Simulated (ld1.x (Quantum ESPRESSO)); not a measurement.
# Bismuth: generating and testing a PAW potential

Do these settings give a usable potential? It is generated, then checked for transferability, scattering, ghosts and hardness.

The numbers are computed with ld1.x (Quantum ESPRESSO) 7.5 (PBE, scalar-relativistic, spin-unpolarised reference atom).

## 1. The design

Typed settings, in words:

```json
{"element": "bismuth (Bi, Z = 83)", "type": "PAW", "frozen core": "[Kr] 4d10 4f14", "valence charge": "23", "reference configuration": "5s2 5p6 5d10 6s2 6p3", "partial waves": "5s (bound): rcut 1.30, rcutus 1.45 bohr; 6s (bound): rcut 1.30, rcutus 1.45 bohr; 5p (bound): rcut 1.55, rcutus 1.85 bohr; 6p (bound): rcut 1.55, rcutus 1.85 bohr; 5d (bound): rcut 1.25, rcutus 1.70 bohr; 5d channel at -1.7 Ry: rcut 1.25, rcutus 1.70 bohr", "local potential": "all-electron potential smoothed inside 1.85 bohr (lloc = -1)", "core correction": "Bessel-smoothed model core, default radius (core density twice the valence density)", "augmentation charge": "BESSEL, radius 1.35 bohr"}
```

An earlier all-electron run gives the scale for the radii.

All-electron outer shells of the reference configuration (PBE, scalar-relativistic, ld1.x):

```tsv
shell	level (eV)	outermost node (bohr)	outermost maximum (bohr)
4d	-430.06	0.19	0.38
5s	-157.79	0.44	0.77
4f	-152.59	–	0.34
5p	-95.86	0.48	0.86
5d	-27.08	0.51	1.03
6s	-14.48	0.98	1.88
6p	-4.57	1.14	2.44
```

## 2. Generation

Bi.in reads:

```
 &input
   title='Bi', zed=83., rel=1, dft='PBE', iswitch=3,
   config='[Xe] 4f14 5d10 6s2 6p3',
   nld=3, rlderiv=2.00, eminld=-14.0, emaxld=5.0, deld=0.04
 /
 &inputp
   pseudotype=3, lpaw=.true., tm=.true., lloc=-1, rcloc=1.85,
   nlcc=.true., new_core_ps=.true.,
   which_augfun='BESSEL', rmatch_augfun=1.35,
   file_pseudopw='Bi.UPF', file_wfcaegen='ae.wfc', file_wfcncgen='nc.wfc', file_beta='beta', file_chi='chi', file_wfcusgen='us.wfc'
 /
6
5S  1  0   2.00   0.00  1.30  1.45  0.0
6S  2  0   2.00   0.00  1.30  1.45  0.0
5P  2  1   6.00   0.00  1.55  1.85  0.0
6P  3  1   3.00   0.00  1.55  1.85  0.0
5D  3  2  10.00   0.00  1.25  1.70  0.0
5D  3  2   0.00  -1.70  1.25  1.70  0.0
 &test
   configts(1)='5s2 5p6 5d10 6s2 6p3'
 /
```

Run with:

```console
$ ld1.x < Bi.in > Bi.out
```

What the program wrote to Bi.out (without the banner and most projector matrices):

```text
     Program LD1 v.7.5
     --------------------------- All-electron run ----------------------------

     Bi
     scalar relativistic calculation

     atomic number is 83.00
     dft =PBE   lsd =0 sic =0 latt =0  beta=0.20 tr2=1.0E-14
     Exchange-correlation= PBE
                           (   1   4   3   4   0   0   0)
     mesh =1283 r(mesh) = 100.09897 a.u. xmin = -7.00 dx = 0.01250
     1 Ry =  13.60569312 eV, c = 137.03599908

     n l     nl                  e(Ry)          e(Ha)          e(eV)
     1 0     1S 1( 2.00)     -6665.5073     -3332.7537    -90688.8472
     2 0     2S 1( 2.00)     -1197.5885      -598.7943    -16294.0217
     2 1     2P 1( 6.00)     -1024.1629      -512.0815    -13934.4465
     3 0     3S 1( 2.00)      -289.0843      -144.5421     -3933.1922
     3 1     3P 1( 6.00)      -239.5522      -119.7761     -3259.2741
     4 0     4S 1( 2.00)       -66.3549       -33.1775      -902.8047
     4 1     4P 1( 6.00)       -50.1307       -25.0653      -682.0624
     3 2     3D 1(10.00)      -189.8837       -94.9419     -2583.5000
     5 0     5S 1( 2.00)       -11.5973        -5.7987      -157.7897
     5 1     5P 1( 6.00)        -7.0454        -3.5227       -95.8579
     4 2     4D 1(10.00)       -31.6089       -15.8044      -430.0605
     4 3     4F 1(14.00)       -11.2154        -5.6077      -152.5933
     5 2     5D 1(10.00)        -1.9905        -0.9953       -27.0822
     6 0     6S 1( 2.00)        -1.0640        -0.5320       -14.4766
     6 1     6P 1( 3.00)        -0.3359        -0.1680        -4.5707

     final scf error:  3.7E-15 reached in  29 iterations

     Etot =  -43061.551493 Ry,  -21530.775746 Ha, -585882.255012 eV

     Ekin =   48864.622193 Ry,   24432.311096 Ha,  664837.054127 eV
     Encl = -107661.855134 Ry,  -53830.927567 Ha,-1464814.162009 eV
     Eh   =   16524.784288 Ry,    8262.392144 Ha,  224831.143949 eV
     Exc  =    -789.102840 Ry,    -394.551420 Ha,  -10736.291080 eV

     normalization and overlap integrals

     s(1S/1S) =  1.000000  <r> =   0.0158  <r2> =    0.0003  r(max) =   0.0096
     s(2S/2S) =  1.000000  <r> =   0.0665  <r2> =    0.0052  r(max) =   0.0561
     s(2P/2P) =  1.000000  <r> =   0.0605  <r2> =    0.0045  r(max) =   0.0471
     s(3S/3S) =  1.000000  <r> =   0.1716  <r2> =    0.0337  r(max) =   0.1582
     s(3P/3P) =  1.000000  <r> =   0.1737  <r2> =    0.0350  r(max) =   0.1582
     s(4S/4S) =  1.000000  <r> =   0.3770  <r2> =    0.1603  r(max) =   0.3565
     s(4P/4P) =  1.000000  <r> =   0.4026  <r2> =    0.1841  r(max) =   0.3748
     s(3D/3D) =  1.000000  <r> =   0.1575  <r2> =    0.0290  r(max) =   0.1295
     s(5S/5S) =  1.000000  <r> =   0.8309  <r2> =    0.7730  r(max) =   0.7739
     s(5P/5P) =  1.000000  <r> =   0.9481  <r2> =    1.0130  r(max) =   0.8553
     s(4D/4D) =  1.000000  <r> =   0.4225  <r2> =    0.2059  r(max) =   0.3795
     s(4F/4F) =  1.000000  <r> =   0.4410  <r2> =    0.2322  r(max) =   0.3434
     s(5D/5D) =  1.000000  <r> =   1.2346  <r2> =    1.7660  r(max) =   1.0316
     s(6S/6S) =  1.000000  <r> =   2.1725  <r2> =    5.3476  r(max) =   1.8798
     s(6P/6P) =  1.000000  <r> =   3.0603  <r2> =   10.8777  r(max) =   2.4441

     ------------------------ End of All-electron run ------------------------

     --------------------- Generating PAW atomic setup --------------------

      Generating local potential from pseudized AE potential:
      Matching radius rcloc =   1.8500

      Local pseudo, rcloc= 1.833 Estimated cut-off energy=     7.49 Ry

      Computing core charge for nlcc:

       r > 0.66 : true rho core
      Core charge pseudized with two Bessel functions
      Integrated core pseudo-charge :  34.82
      Wfc-us  5S rcutus= 1.464  Estimated cut-off energy=    26.84 Ry
      Wfc-us  6S rcutus= 1.464  Estimated cut-off energy=    54.44 Ry
      Wfc-us  5P rcutus= 1.833  Estimated cut-off energy=    26.78 Ry
      Wfc-us  6P rcutus= 1.833  Estimated cut-off energy=    20.47 Ry
      Wfc-us  5D rcutus= 1.701  Estimated cut-off energy=    41.18 Ry
      Wfc-us  5D rcutus= 1.701  Estimated cut-off energy=    42.96 Ry

     Required augmentation: BESSEL   radius:    1.350000
     Suggested rho cutoff for augmentation:  53.82 Ry

     Estimated PAW energy =-1173.553330 Ryd

     The PAW screened D coefficients
     1.77098     4.23363     0.00000     0.00000     0.00000     0.00000
     4.23363     2.07991     0.00000     0.00000     0.00000     0.00000
     0.00000     0.00000    -4.93833    -0.91330     0.00000     0.00000
     0.00000     0.00000    -0.91330     0.18902     0.00000     0.00000
     0.00000     0.00000     0.00000     0.00000    -1.88965    -1.04058
     0.00000     0.00000     0.00000     0.00000    -1.04058    -0.57268

     The PAW descreened D coefficients (US)
    -2.47325    -1.05378     0.00000     0.00000     0.00000     0.00000
    -1.05378    -2.22389     0.00000     0.00000     0.00000     0.00000
     0.00000     0.00000     2.61804     1.79283     0.00000     0.00000
     0.00000     0.00000     1.79283     0.46318     0.00000     0.00000
     0.00000     0.00000     0.00000     0.00000     1.05515     0.62455
     0.00000     0.00000     0.00000     0.00000     0.62455     0.36847

     ------------------- End of pseudopotential generation -------------------

     [... the all-electron block is printed once more ...]


     Computing logarithmic derivative in   1.98860
     Computing logarithmic derivative in   1.98860
     Computing the partial wave expansion
     R is outside the sphere for l=    0 j= 0.00
     R is outside the sphere for l=    0 j= 0.00
     R is outside the sphere for l=    1 j= 0.00
     R is outside the sphere for l=    1 j= 0.00
     R is outside the sphere for l=    2 j= 0.00
     R is outside the sphere for l=    2 j= 0.00

     ---------------------- Testing the pseudopotential ----------------------

     Bi
     scalar relativistic calculation

     atomic number is 83.00   valence charge is 23.00
     dft = SLA  PW   PBX  PBC   lsd =0 sic =0 latt =0  beta=0.20 tr2=1.0E-14
     mesh =1283 r(mesh) = 100.09897 xmin = -7.00 dx = 0.01250

     n l     nl             e AE (Ry)        e PS (Ry)    De AE-PS (Ry)
     1 0     5S   1( 2.00)      -11.59733      -11.59681       -0.00052
     2 1     5P   1( 6.00)       -7.04542       -7.04505       -0.00038
     3 2     5D   1(10.00)       -1.99050       -1.99031       -0.00019
     2 0     6S   1( 2.00)       -1.06401       -1.06383       -0.00018
     3 1     6P   1( 3.00)       -0.33594       -0.33593       -0.00001

     eps = 2.9E-15  iter = 10

     Etot =  -43061.551493 Ry,  -21530.775746 Ha, -585882.255012 eV
     Etotps = -1173.553501 Ry,    -586.776750 Ha,  -15967.008798 eV

     Ekin =     688.264723 Ry,     344.132362 Ha,    9364.318612 eV
     Encl =   -1426.378200 Ry,    -713.189100 Ha,  -19406.864066 eV
     Ehrt =     353.664185 Ry,     176.832093 Ha,    4811.846372 eV
     Ecxc =    -789.104209 Ry,    -394.552105 Ha,  -10736.309715 eV
     (Ecc =    -184.113380 Ry,     -92.056690 Ha,   -2504.990152 eV)

     ---------------------- End of pseudopotential test ----------------------
```

Wall time 2.5 s (1 thread of Neoverse-V1, shared host). This counts the later configuration tests of the new file too.

Partial waves on a coarse radial grid (AE all-electron, PS pseudo):

```
r (bohr)    5s AE   5s PS    5d AE   5d PS
   0.093   0.2949  0.3459   0.3534  0.0021
   0.185   0.0817  0.6670  -0.0323  0.0162
   0.278  -0.7178  0.9510  -0.4701  0.0525
   0.370  -0.5214  1.1762  -0.4708  0.1160
   0.463   0.1620  1.3369  -0.1877  0.2090
   0.555   0.7858  1.4249   0.1707  0.3248
   0.648   1.1723  1.4434   0.4967  0.4570
   0.740   1.3191  1.3985   0.7404  0.5907
   0.833   1.2986  1.3009   0.9018  0.7155
   0.925   1.1810  1.1667   0.9881  0.8169
   1.018   1.0183  1.0090   1.0179  0.8884
   1.110   0.8484  0.8463   1.0064  0.9237
   1.203   0.6873  0.6884   0.9670  0.9240
   1.295   0.5475  0.5485   0.9112  0.8943
   1.388   0.4286  0.4288   0.8452  0.8416
   1.480   0.3327  0.3327   0.7760  0.7765
   1.573   0.2552  0.2552   0.7058  0.7063
   1.665   0.1950  0.1950   0.6383  0.6383
   1.758   0.1476  0.1476   0.5737  0.5737
   1.850   0.1116  0.1116   0.5141  0.5141
   1.943   0.0838  0.0838   0.4587  0.4587
   2.035   0.0629  0.0629   0.4086  0.4086
   2.128   0.0469  0.0469   0.3628  0.3628
   2.220   0.0350  0.0350   0.3219  0.3219
   2.313   0.0260  0.0260   0.2849  0.2849
   2.405   0.0193  0.0193   0.2521  0.2521
```

## 3. Configuration tests

Bi.test.in reads:

```
 &input
   title='Bi', zed=83., rel=1, dft='PBE', iswitch=2,
   config='[Xe] 4f14 5d10 6s2 6p3'
 /
 &test
   file_pseudo='Bi.UPF', nconf=8,
   configts(1)='5s2 5p6 5d10 6s2 6p3',
   configts(2)='5s2 5p6 5d10 6s2 6p2',
   configts(3)='5s2 5p6 5d10 6s2 6p1',
   configts(4)='5s2 5p6 5d10 6s2 6p0',
   configts(5)='5s2 5p6 5d10 6s0 6p5',
   configts(6)='5s2 5p5 5d10 6s2 6p3',
   configts(7)='5s2 5p6 5d9 6s2 6p4',
   configts(8)='5s2 5p6 5d10 6s2 6p2.5'
 /
```

Run with:

```console
$ ld1.x < Bi.test.in > Bi.test.out
```

Bi.test.out, the pseudopotential blocks, each with the warnings that came before it:

```text
     ---------------------- Testing the pseudopotential ----------------------

     Bi
     scalar relativistic calculation

     atomic number is 83.00   valence charge is 23.00
     dft =SLA  PW   PBX  PBC   lsd =0 sic =0 latt =0  beta=0.20 tr2=1.0E-14
     mesh =1283 r(mesh) = 100.09897 xmin = -7.00 dx = 0.01250

     n l     nl             e AE (Ry)        e PS (Ry)    De AE-PS (Ry)
     1 0     5S   1( 2.00)      -11.59733      -11.59681       -0.00052
     2 1     5P   1( 6.00)       -7.04542       -7.04505       -0.00038
     3 2     5D   1(10.00)       -1.99050       -1.99031       -0.00019
     2 0     6S   1( 2.00)       -1.06401       -1.06383       -0.00018
     3 1     6P   1( 3.00)       -0.33594       -0.33593       -0.00001

     eps = 3.2E-15  iter = 10

     Etot =  -43061.551493 Ry,  -21530.775746 Ha, -585882.255013 eV
     Etotps = -1173.553501 Ry,    -586.776750 Ha,  -15967.008797 eV

     Ekin =     688.264723 Ry,     344.132361 Ha,    9364.318608 eV
     Encl =   -1426.378200 Ry,    -713.189100 Ha,  -19406.864061 eV
     Ehrt =     353.664185 Ry,     176.832093 Ha,    4811.846372 eV
     Ecxc =    -789.104209 Ry,    -394.552105 Ha,  -10736.309715 eV
     (Ecc =    -184.113380 Ry,     -92.056690 Ha,   -2504.990152 eV)

     ---------------------- End of pseudopotential test ----------------------

     ---------------------- Testing the pseudopotential ----------------------

     Bi
     [...]
     n l     nl             e AE (Ry)        e PS (Ry)    De AE-PS (Ry)
     1 0     5S   1( 2.00)      -12.19578      -12.19502       -0.00076
     2 1     5P   1( 6.00)       -7.64384       -7.64355       -0.00029
     3 2     5D   1(10.00)       -2.58649       -2.58648       -0.00001
     2 0     6S   1( 2.00)       -1.62502       -1.62460       -0.00042
     3 1     6P   1( 2.00)       -0.84073       -0.84080        0.00007

     eps = 5.4E-15  iter =  9

     Etot =  -43060.969920 Ry,  -21530.484960 Ha, -585874.342311 eV
     Etotps = -1172.971613 Ry,    -586.485807 Ha,  -15959.091811 eV
     dEtot_ae =       0.581573 Ry
     dEtot_ps =       0.581888 Ry,   Delta E=      -0.000315 Ry

     [...]
     ---------------------- End of pseudopotential test ----------------------

     ---------------------- Testing the pseudopotential ----------------------

     Bi
     [...]
     n l     nl             e AE (Ry)        e PS (Ry)    De AE-PS (Ry)
     1 0     5S   1( 2.00)      -12.88848      -12.88690       -0.00158
     2 1     5P   1( 6.00)       -8.33609       -8.33547       -0.00062
     3 2     5D   1(10.00)       -3.27313       -3.27298       -0.00015
     2 0     6S   1( 2.00)       -2.25679       -2.25585       -0.00094
     3 1     6P   1( 1.00)       -1.41074       -1.41073       -0.00001

     eps = 3.0E-15  iter = 12

     Etot =  -43059.849300 Ry,  -21529.924650 Ha, -585859.095501 eV
     Etotps = -1171.850368 Ry,    -585.925184 Ha,  -15943.836487 eV
     dEtot_ae =       1.702193 Ry
     dEtot_ps =       1.703133 Ry,   Delta E=      -0.000941 Ry

     [...]
     ---------------------- End of pseudopotential test ----------------------

     ---------------------- Testing the pseudopotential ----------------------

     Bi
     [...]
     n l     nl             e AE (Ry)        e PS (Ry)    De AE-PS (Ry)
     1 0     5S   1( 2.00)      -13.65481      -13.65098       -0.00382
     2 1     5P   1( 6.00)       -9.10127       -9.09916       -0.00211
     3 2     5D   1(10.00)       -4.02884       -4.02759       -0.00125
     2 0     6S   1( 2.00)       -2.93979       -2.93770       -0.00209
     3 1     6P   1( 0.00)       -2.02934       -2.02869       -0.00065

     eps = 2.3E-15  iter = 16

     Etot =  -43058.133641 Ry,  -21529.066820 Ha, -585835.752762 eV
     Etotps = -1170.134103 Ry,    -585.067051 Ha,  -15920.485514 eV
     dEtot_ae =       3.417852 Ry
     dEtot_ps =       3.419398 Ry,   Delta E=      -0.001546 Ry

     [...]
     ---------------------- End of pseudopotential test ----------------------

     ---------------------- Testing the pseudopotential ----------------------

     Bi
     [...]
     n l     nl             e AE (Ry)        e PS (Ry)    De AE-PS (Ry)
     1 0     5S   1( 2.00)      -11.84946      -11.84050       -0.00896  !
     2 1     5P   1( 6.00)       -7.29537       -7.29452       -0.00085
     3 2     5D   1(10.00)       -2.22189       -2.22200        0.00011
     2 0     6S   1( 0.00)       -1.20873       -1.16016       -0.04856  !
     3 1     6P   1( 5.00)       -0.43113       -0.43143        0.00030

     eps = 6.5E-15  iter = 18

     Etot =  -43060.044661 Ry,  -21530.022330 Ha, -585861.753514 eV
     Etotps = -1172.050373 Ry,    -586.025186 Ha,  -15946.557694 eV
     dEtot_ae =       1.506832 Ry
     dEtot_ps =       1.503128 Ry,   Delta E=       0.003704 Ry

     [...]
     ---------------------- End of pseudopotential test ----------------------

     Warning: n=1, l=0 expected 0 nodes, found 1
     Warning: n=2, l=1 expected 0 nodes, found 1
     ---------------------- Testing the pseudopotential ----------------------

     Bi
     [...]
     n l     nl             e AE (Ry)        e PS (Ry)    De AE-PS (Ry)
     1 0     5S   1( 2.00)      -12.76774      -12.79805        0.03031  !
     2 1     5P   1( 5.00)       -8.16796       -8.18752        0.01955  !
     3 2     5D   1(10.00)       -3.00487       -3.01468        0.00980  !
     2 0     6S   1( 2.00)       -1.80424       -1.81687        0.01263  !
     3 1     6P   1( 3.00)       -0.94636       -0.94629       -0.00007

     eps = 3.7E-15  iter = 21

     Etot =  -43053.965615 Ry,  -21526.982807 Ha, -585779.043880 eV
     Etotps = -1165.950185 Ry,    -582.975092 Ha,  -15863.560409 eV
     dEtot_ae =       7.585878 Ry
     dEtot_ps =       7.603316 Ry,   Delta E=      -0.017438 Ry

     [...]
     ---------------------- End of pseudopotential test ----------------------

     ---------------------- Testing the pseudopotential ----------------------

     Bi
     [...]
     n l     nl             e AE (Ry)        e PS (Ry)    De AE-PS (Ry)
     1 0     5S   1( 2.00)      -12.01512      -12.02719        0.01207  !
     2 1     5P   1( 6.00)       -7.43756       -7.44596        0.00840  !
     3 2     5D   1( 9.00)       -2.31446       -2.31899        0.00453
     2 0     6S   1( 2.00)       -1.20696       -1.21145        0.00449
     3 1     6P   1( 4.00)       -0.40992       -0.41013        0.00021

     eps = 6.3E-15  iter = 21

     Etot =  -43059.772286 Ry,  -21529.886143 Ha, -585858.047668 eV
     Etotps = -1171.771980 Ry,    -585.885990 Ha,  -15942.769965 eV
     dEtot_ae =       1.779207 Ry
     dEtot_ps =       1.781521 Ry,   Delta E=      -0.002314 Ry

     [...]
     ---------------------- End of pseudopotential test ----------------------

     ---------------------- Testing the pseudopotential ----------------------

     Bi
     [...]
     n l     nl             e AE (Ry)        e PS (Ry)    De AE-PS (Ry)
     1 0     5S   1( 2.00)      -11.88282      -11.88222       -0.00060
     2 1     5P   1( 6.00)       -7.33094       -7.33062       -0.00032
     3 2     5D   1(10.00)       -2.27515       -2.27506       -0.00009
     2 0     6S   1( 2.00)       -1.33379       -1.33350       -0.00028
     3 1     6P   1( 2.50)       -0.57861       -0.57864        0.00003

     eps = 2.1E-15  iter =  9

     Etot =  -43061.323869 Ry,  -21530.661935 Ha, -585879.158035 eV
     Etotps = -1173.325756 Ry,    -586.662878 Ha,  -15963.910165 eV
     dEtot_ae =       0.227624 Ry
     dEtot_ps =       0.227745 Ry,   Delta E=      -0.000122 Ry

     [...]
     ---------------------- End of pseudopotential test ----------------------
```

The tests as a table, with energies relative to 5s2 5p6 5d10 6s2 6p3. A star marks tests that logged a warning.

```csv
valence configuration,charge,ΔE all-electron (eV),error AE − PS (meV)
5s2 5p6 5d10 6s2 6p2,+1,7.913,-4.3
5s2 5p6 5d10 6s2 6p1,+2,23.160,-13
5s2 5p6 5d10 6s2 6p0,+3,46.502,-21
5s2 5p6 5d10 6s0 6p5,0,20.501,+50
5s2 5p5 5d10 6s2 6p3 *,+1,103.211,-237
5s2 5p6 5d9 6s2 6p4,0,24.207,-31
5s2 5p6 5d10 6s2 6p2.5,+0.5,3.097,-1.7
```

## 4. Logarithmic derivatives

Taken from the files of the generation run. The phase is arctan(r·u′/u) with u = r·R, unwrapped, with energies in Ry. A pole is an energy at which the radial function vanishes at the test radius. The pseudo phase is shifted by a multiple of π to meet the all-electron one at the reference energy. Levels narrower than the energy grid can be missing from the poles. Left out: s, where the overlap operator is not positive , so their phases aren't trusted. The last column is the largest difference on the grid between −1 and +1 Ry.

```tsv
channel	radius (bohr)	reference (Ry)	poles AE	poles PS	window around the reference with phases within 0.05 rad (Ry)	largest difference near zero (rad)
p	1.99	-0.34	-6.91	-6.91	the whole range	0.024
d	1.99	-1.99	-1.33	-1.33	the whole range	0.001
```

Phases (rad) along the scan:

```
E (Ry)    p AE    p PS    d AE    d PS
-14.00   1.425   1.427   1.432   1.432
-13.04   1.418   1.421   1.427   1.427
-12.08   1.410   1.413   1.421   1.421
-11.12   1.401   1.404   1.413   1.414
-10.16   1.388   1.392   1.405   1.405
 -9.20   1.370   1.374   1.395   1.395
 -8.24   1.335   1.340   1.383   1.383
 -7.28   0.911   0.925   1.368   1.368
 -6.32  -1.722  -1.719   1.348   1.348
 -5.36  -1.777  -1.773   1.319   1.319
 -4.40  -1.816  -1.812   1.269   1.269
 -3.44  -1.861  -1.857   1.151   1.151
 -2.48  -1.926  -1.923   0.265   0.264
 -1.52  -2.037  -2.034  -1.514  -1.514
 -0.56  -2.271  -2.270  -1.699  -1.699
  0.40  -2.913  -2.905  -1.792  -1.793
  1.36  -3.912  -3.878  -1.889  -1.891
  2.32  -4.345  -4.312  -2.042  -2.045
  3.28  -4.517  -4.484  -2.389  -2.392
  4.24  -4.607  -4.573  -3.310  -3.303
```

## 5. Plane-wave convergence, by spherical Bessel functions

This step uses the generator's waves and projectors in a separate script. Basis: spherical Bessel functions vanishing at 20 bohr, q² up to the cutoff; potential fixed at the reference.

No cutoffs are read. The overlap operator is not positive in s (lowest eigenvalue -6.533), so the test is not defined there. The ghost test is not conclusive.

## 6. Outcome

```
                                                quantity                                                            value
                                                 cutoffs                                                   not determined
                                            bound ghosts                                                   not determined
                            largest test error (AE − PS)  -237 meV, for 5s2 5p5 5d10 6s2 6p3 (this test logged a warning)
largest phase difference near zero energy, channels read                                                        0.024 rad
         lowest eigenvalue of the overlap (Bessel basis)                                                       -6.533 (s)
```

In words: The overlap operator is not positive definite in s, so a plane-wave run would break down once the basis is large enough. By total energies transferability is fair for so large an energy: the largest error is 237 meV on 103.2 eV, for 5s2 5p5 5d10 6s2 6p3. That test lies far up in energy; among those under 40 eV, nearer to bonding, the largest error is 50 meV. No cutoffs are read. Ghosts could not be judged. Near zero energy the phases of the channels with partial waves that could be evaluated agree within 0.024 rad. Note that the frozen 4f shell (-153 eV) lies hardly deeper, if at all, than the valence 5s shell (-158 eV). These are tests on the free atom; a crystal test is still owed.
